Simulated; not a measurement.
# Mo3Ru: one candidate of a structure search, part 3 of 3

Aim: relax a trial structure of Mo3Ru and see where it ends.

DFT PBE, scalar-relativistic, plane waves, PAW. The steps go on from the part before.

**4. Spin check on a coarse mesh**

File input.yaml:

```yaml
crystal:
  lattice:
    - [4.7049386804, 0.0, 0.0]
    - [0.0, 4.7049386804, 0.0]
    - [0.0, 0.0, 4.7049386804]
  atoms:
    - { symbol: Mo, position: [0.0, 0.5, 0.5], spin: 1.0 }
    - { symbol: Mo, position: [0.5, 0.0, 0.5], spin: 1.0 }
    - { symbol: Mo, position: [0.5, 0.5, 0.0], spin: 1.0 }
    - { symbol: Ru, position: [0.5, 0.5, 0.5], spin: 1.0 }
basis:
  ecutwfc: 420
kpoints:
  mp_grid: { grid: [4, 4, 4] }
hamiltonian:
  xc: pbe
scf:
  occupations: { method: gaussian, width: 0.1 }
  lower_state_search: "off"
output:
  forces: true
  stress: true
  eigenvalues: true
  populations: true
magnetization:
  spin_polarized: true
```

The run is started by

```sh
$ dft run input.yaml --threads 1 --pin off --max-ram 2560MiB --backend cpu --events-out ev --progress --plain --runs-dir out
```

The program printed (excerpt; [...] marks lines left out):

```text
[...]
SCF converged after 18 iterations
Magnetization: 0.4240 μB (29.2120 up, 28.7880 down)
Absolute magnetization: 0.4439 μB (∫|ρ↑−ρ↓|, with the PAW one-centre terms)
Spin contamination: 0.0044 ħ² per cell (⟨S²⟩ above its minimum at these occupations)
[...]
        0.289914       0.000000       0.000000
       -0.000000       0.289914       0.000000
        0.000000       0.000000       0.289914
  P = ⅓ Tr σ = 0.2899 GPa (2.899 kbar)
--- Band table (eV; the first three rows and the last of 20) ---
[...]
--- Löwdin populations: 4 sites ---
  site symbol       q [e]    m [muB]
     0     Mo     13.9275     0.1439
     1     Mo     13.9275     0.1439
     2     Mo     13.9275     0.1439
     3     Ru     15.9823    -0.0119
  spilling = 0.004055 (of n_electrons = 58.000000)
```

Run time: 17 s. Hardware: 1 thread of Intel Xeon at 2.50GHz (Skylake/Cascade Lake), shared host; peak memory 0.41 GiB.

Per atom:

| atom | moment in the atom's sphere (μB) | Löwdin electrons |
| --- | --- | --- |
| Mo1 | 0.09 | 13.93 |
| Mo2 | 0.09 | 13.93 |
| Mo3 | 0.09 | 13.93 |
| Ru4 | -0.01 | 15.98 |

The Löwdin counts miss 0.24 of the 58 electrons, which the atomic orbitals do not span, so they are no charges.

The same cell is solved with trial moments on Mo and Ru. The largest site moment that stays is 0.09 μB and the cell's total 0.42 μB. The workflow keeps spin only above 0.25 μB on a site, so the next run goes without spin, although a moment survived, so a magnetic state may lie a little lower.

**5. Full relaxation**

The end of the coarse run is made exact in the group found at a tolerance of 0.06 Å and reduced to its primitive cell.

File input.yaml:

```yaml
crystal:
  lattice:
    - [4.7049386804, 0.0, 0.0]
    - [0.0, 4.7049386804, 0.0]
    - [0.0, 0.0, 4.7049386804]
  atoms:
    - { symbol: Mo, position: [0.0, 0.5, 0.5] }
    - { symbol: Mo, position: [0.5, 0.0, 0.5] }
    - { symbol: Mo, position: [0.5, 0.5, 0.0] }
    - { symbol: Ru, position: [0.5, 0.5, 0.5] }
basis:
  ecutwfc: 420
kpoints:
  mp_grid: { grid: [10, 10, 10] }
hamiltonian:
  xc: pbe
scf:
  occupations: { method: gaussian, width: 0.1 }
output:
  forces: true
  stress: true
  eigenvalues: true
relax:
  adjacent_minimum: "off"
  f_tol: 0.01
  max_steps: 80
  cell: { stress_tol: 0.05 }
```

The run is started by

```sh
$ dft run input.yaml --threads 1 --pin off --max-ram 2560MiB --backend cpu --events-out ev --progress --plain --runs-dir out
```

The program printed (excerpt; [...] marks lines left out):

```text
Warning: RAYON_NUM_THREADS=1 ignored (pool sized by the plan → 1); use --threads N
[...]
[... 4 set-up lines as earlier in the session ...]
[...]
Crystal: 4 atoms, lattice volume = 104.151 Å³
[...]
  cell:  # Å, volume = 103.8764 Å³
    - [4.700804925806111, 3.851859888774472e-34, 3.2098832406453934e-35]
    - [3.5308715647099323e-34, 4.700804925806111, -8.024708101613484e-36]
    - [6.419766481290787e-35, -8.024708101613484e-36, 4.700804925806111]
  atoms:
    - { symbol: Mo, position: [1.1659323655113386e-38, 0.5, 0.5] }
    - { symbol: Mo, position: [0.5, -2.914830924838748e-39, 0.5] }
    - { symbol: Mo, position: [0.5, 0.5, -1.665617662911682e-39] }
    - { symbol: Ru, position: [0.5, 0.5, 0.5] }
```

It took 92 s on 1 thread of Intel Xeon at 2.50GHz (Skylake/Cascade Lake), shared host; peak memory 0.48 GiB.

Step by step:

| step | E - E(step 1) (eV/cell) | largest force component (eV/Å) | pressure (GPa) | volume (Å³) |
| --- | --- | --- | --- | --- |
| 1 | 0.0000 | 0.0000 | -0.30 | 104.15 |
| 2 | -0.0003 | 0.0000 | 0.17 | 103.73 |
| 3 | -0.0003 | 0.0000 | 0.00 | 103.88 |
| 4 | -0.0003 | 0.0000 | 0.00 | 103.88 |

Step 1 is the start. Step 4 repeats the geometry before it on a plane-wave basis chosen anew for that cell, so its energy need not be comparable with the rows above.

|  | before | after | change |
| --- | --- | --- | --- |
| a (Å) | 4.705 | 4.701 | -0.1 % |
| b (Å) | 4.705 | 4.701 | -0.1 % |
| c (Å) | 4.705 | 4.701 | -0.1 % |
| volume (Å³/atom) | 26.04 | 25.97 | -0.3 % |
| shortest distance (Å) | 2.352 | 2.350 | -0.1 % |
| space group (0.01 Å) | Pm-3m | Pm-3m | same |

Forces and stress were held to the start's 48 operations: a distortion of lower symmetry was not tested.

**6. Summary of results**

What follows sums up all 3 parts. Changes of volume or cell count from the first structure of part 1.

```
                              quantity                                                                      value
symmetry at the end (tolerance 0.05 Å)                                                space group Pm-3m (No. 221)
                     conventional cell  a = 4.701 Å, b = 4.701 Å, c = 4.701 Å, α = 90.00°, β = 90.00°, γ = 90.00°
                                volume                                                              25.97 Å³/atom
              energy over the elements                                                              +2.47 eV/atom
                       gap on the mesh                                                               none (metal)
```

What this shows: The space group Pm-3m (No. 221) is kept, and the volume per atom grows by 28.5 % from the first guess. With a positive formation energy it can't be a ground state. No finished test with a distortion of lower symmetry is shown, so the end may be a saddle point. Other magnetic orders were not searched.
